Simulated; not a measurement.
# MoP2: the cost of one run

Computed with an electronic-structure code (DFT PBE, scalar-relativistic, plane waves, PAW, unless a step's input says otherwise).

### 1 The structure to begin with

Symmetry: P4_2/mmc, No. 131, tetragonal system. The conventional cell has a = 4.853 Å, b = 4.853 Å, c = 9.705 Å, α = 90.00°, β = 90.00°, γ = 90.00°. Mo (site symmetry mmm) has 4 P at 2.43 Å in its first shell of neighbours. P (site symmetry mmm) has 2 Mo at 2.43 Å in its first shell of neighbours. P (site symmetry -4m2) is surrounded by 2 Mo at 2.43 Å.

As a file:

```cif
data_structure
_symmetry_space_group_name_H-M 'P4_2/mmc'
_symmetry_Int_Tables_number 131
_cell_length_a 4.8526
_cell_length_b 4.8526
_cell_length_c 9.7052
_cell_angle_alpha 90.000
_cell_angle_beta 90.000
_cell_angle_gamma 90.000
_cell_volume 228.53
loop_
_atom_site_label
_atom_site_type_symbol
_atom_site_symmetry_multiplicity
_atom_site_Wyckoff_symbol
_atom_site_fract_x
_atom_site_fract_y
_atom_site_fract_z
_atom_site_occupancy
Mo1 Mo 2 a 0.00000 0.00000 0.00000 1
P1 P 2 d 0.50000 0.00000 0.00000 1
P2 P 2 e 0.00000 0.00000 0.25000 1
```

A structure generator made this guess: ordered vacancies on the anion sites of rhenium trioxide (P4_2/mmc, No. 131). Lengths come from tabulated atomic sizes and are only a guess.

### 2 A first look at the guess

input.yaml reads:

```yaml
crystal:
  lattice:
    - [4.85259536, 0.0, 0.0]
    - [0.0, 4.85259536, 0.0]
    - [0.0, 0.0, 9.70519072]
  atoms:
    - { symbol: Mo, position: [0.0, 0.0, 0.0] }
    - { symbol: Mo, position: [0.0, 0.0, 0.5] }
    - { symbol: P, position: [0.5, 0.0, 0.0] }
    - { symbol: P, position: [0.0, 0.5, 0.5] }
    - { symbol: P, position: [0.0, 0.0, 0.25] }
    - { symbol: P, position: [0.0, 0.0, 0.75] }
basis:
  ecutwfc: 420
kpoints:
  mp_grid: { grid: [4, 4, 2] }
hamiltonian:
  xc: pbe
scf:
  occupations: { method: gaussian, width: 0.1 }
  lower_state_search: "off"
output:
  forces: true
  stress: true
  eigenvalues: true
```

The run is started by

```
> dft run input.yaml --threads 1 --pin off --max-ram 2560MiB --backend cpu --events-out ev --progress --plain --runs-dir out
```

**Question.** How long does this run take on 1 thread of Arm Neoverse N1, shared host, and how much memory does it need?

About 11 s, with a peak of 0.43 GiB.
